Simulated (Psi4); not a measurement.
# AgF (SMILES [F][Ag]): PBE/def2-SVPD (core potential, sweep point 2)

What is the vertical electron affinity of AgF at PBE/def2-SVPD (core potential, sweep point 2)? 

Program for the calculation: Psi4 1.11.

## Step 1: Starting point

AgF: 2 atoms, total charge 0, spin state singlet. SMILES: `[F][Ag]`. The coordinates come from a PBE0-D4/def2-TZVP relaxation.

Bond lengths: F1–Ag2 1.986 Å.

## Step 2: The energy at PBE/def2-SVPD (core potential, sweep point 2)

File calc.py:

```python
import psi4

psi4.set_memory(1600000000)
psi4.set_num_threads(1)
psi4.set_output_file('agf.out', False)

molecule = psi4.geometry("""
0 1
F      0.860000    -0.334300     0.425600
Ag    -0.830500     0.274100    -0.421500
symmetry c1
""")

options = {'basis': 'def2-SVPD', 'puream': True, 'scf_type': 'pk', 'dft_radial_points': 99, 'dft_spherical_points': 590}
psi4.set_options(options)

energy_value = psi4.energy('pbe', molecule=molecule)
print(f'pbe energy: {energy_value:.10f} Eh')
```

Started as:

```sh
python calc.py
```

agf.out:

```text
[...]
    !!!  WARNING: ECP capability is in beta. Please check occupations closely.  !!!
[...]
  Running in c1 symmetry.
[...]
  Nuclear repulsion =   45.555955651914481
[...]
  Multiplicity = 1
[...]
  Nalpha       = 14
  Nbeta        = 14
[...]
    Number of basis functions: 57
[...]
   @RKS iter   1:  -246.45947488151236   -2.94863e-01   1.14108e-02 DIIS/ADIIS
[...]
   @RKS iter   9:  -246.63368483811905   -9.19419e-07   7.03178e-07 DIIS
[...]
    Orbital Energies [Eh]
    ---------------------
    Doubly Occupied:
       1A    -24.175257     2A     -3.601797     3A     -2.229164
       4A     -2.225206     5A     -2.225206     6A     -0.929709
       7A     -0.354103     8A     -0.321031     9A     -0.321031
      10A     -0.303133    11A     -0.303133    12A     -0.247705
      13A     -0.242829    14A     -0.242829
[...]
  @RKS Final Energy:  -246.63368483811905
   => Energetics <=
    Nuclear Repulsion Energy =             45.5559556519144806
    One-Electron Energy =                -491.6884646418245666
    Two-Electron Energy =                 223.9763706793543747
    DFT Exchange-Correlation Energy =     -24.4775465275633444
    Empirical Dispersion Energy =           0.0000000000000000
    VV10 Nonlocal Energy =                  0.0000000000000000
    Total Energy =                       -246.6336848381190521
[...]
 Multipole Moments:
 ------------------------------------------------------------------------------------
     Multipole            Electronic (a.u.)      Nuclear  (a.u.)        Total (a.u.)
 ------------------------------------------------------------------------------------
 L = 1.  Multiply by 2.5417464519 to convert [e a0] to [Debye]
 Dipole X            :         -0.0000007           -0.0000000           -0.0000007
 Dipole Y            :         -0.0000001           -0.0000000           -0.0000001
 Dipole Z            :        -20.0427370           17.9231738           -2.1195632
 Magnitude           :                                                    2.1195632
[...]
```

Standard output:

```text
pbe energy: -246.6336848381 Eh
```

Run time: 5.4 s. Hardware: 1 thread of Intel Xeon Platinum 8259CL at 2.50GHz (Skylake/Cascade Lake), shared host; peak memory 0.4 GiB.

## Step 3: The doublet anion, same level

File job.py:

```python
import psi4

psi4.set_memory(1600000000)
psi4.set_num_threads(1)
psi4.core.set_output_file('run.log', False)

m = psi4.geometry("""
-1 2
F      0.860000    -0.334300     0.425600
Ag    -0.830500     0.274100    -0.421500
symmetry c1
""")

psi4.set_options({
    'reference': 'uks',
    'puream': True,
    'scf_type': 'pk',
    'dft_radial_points': 99,
    'dft_spherical_points': 590,
    'maxiter': 150,
})

result = psi4.energy('pbe/def2-SVPD')
print('E =', round(result, 9))
```

Started as:

```sh
python job.py
```

run.log:

```text
[...]
    !!!  WARNING: ECP capability is in beta. Please check occupations closely.  !!!
[...]
  Running in c1 symmetry.
[...]
  Nuclear repulsion =   45.555955651914481
[...]
  Multiplicity = 2
[...]
  Nalpha       = 15
  Nbeta        = 14
[...]
    Number of basis functions: 57
[...]
   @UKS iter   1:  -246.49240437332728   -3.27793e-01   1.17178e-02 DIIS/ADIIS
[...]
   @UKS iter  10:  -246.68543135524635   -1.47682e-08   6.27302e-07 DIIS
[...]
   @S^2 Observed:                7.518805685E-01
[...]
    Orbital Energies [Eh]
    ---------------------
    Alpha Occupied:
       1A    -23.967726     2A     -3.354374     3A     -1.979512
       4A     -1.977347     5A     -1.977347     6A     -0.728433
       7A     -0.134450     8A     -0.091642     9A     -0.091642
      10A     -0.056525    11A     -0.056525    12A     -0.026496
      13A     -0.026496    14A     -0.020699    15A      0.048099
    Alpha Virtual:
      16A      0.137880    17A      0.137880    18A      0.164837
      19A      0.217594    20A      0.294955    21A      0.294955
      22A      0.317992    23A      0.356646    24A      0.356646
      25A      0.370777    26A      0.498705    27A      0.597914
[...]
  @UKS Final Energy:  -246.68543135524635
   => Energetics <=
    Nuclear Repulsion Energy =             45.5559556519144806
    One-Electron Energy =                -498.2472844182196923
    Two-Electron Energy =                 230.6516613626391177
    DFT Exchange-Correlation Energy =     -24.6457639515802391
    Empirical Dispersion Energy =           0.0000000000000000
    VV10 Nonlocal Energy =                  0.0000000000000000
    Total Energy =                       -246.6854313552463509
[...]
 Multipole Moments:
 ------------------------------------------------------------------------------------
     Multipole            Electronic (a.u.)      Nuclear  (a.u.)        Total (a.u.)
 ------------------------------------------------------------------------------------
 L = 1.  Multiply by 2.5417464519 to convert [e a0] to [Debye]
 Dipole X            :         -0.0000123           -0.0000000           -0.0000123
 Dipole Y            :         -0.0000023           -0.0000000           -0.0000023
 Dipole Z            :        -18.5481461           17.9231738           -0.6249723
 Magnitude           :                                                    0.6249723
[...]
```

Standard output:

```text
E = -246.685431355
```

Run time: 7.2 s. Hardware: 1 thread of Intel Xeon Platinum 8259CL at 2.50GHz (Skylake/Cascade Lake), shared host; peak memory 0.4 GiB.

## Step 4: Summary of results

Level: PBE/def2-SVPD (core potential, sweep point 2).

| quantity | value |
| --- | --- |
| singlet AgF: total energy | -246.63368 Eh |
| singlet AgF: dipole moment | 5.39 D |
| singlet AgF: HOMO energy | -6.61 eV |
| singlet AgF: LUMO energy | -4.22 eV |
| singlet AgF: HOMO–LUMO gap | 2.39 eV |
| doublet anion: total energy | -246.68543 Eh |
| doublet anion: HOMO energy (highest over α and β) | 1.31 eV |
| doublet anion: LUMO energy (lowest over α and β) | 2.16 eV |
| doublet anion: ⟨S²⟩ | 0.752 |
| vertical electron affinity (to the doublet anion) | 1.408 eV |

In words: At fixed nuclei the extra electron is bound by 1.41 eV (32 kcal/mol). The HOMO (doublet anion) lies at positive energy, 1.31 eV, as semi-local functionals often give for anions; only total energies tell whether the electron is bound.
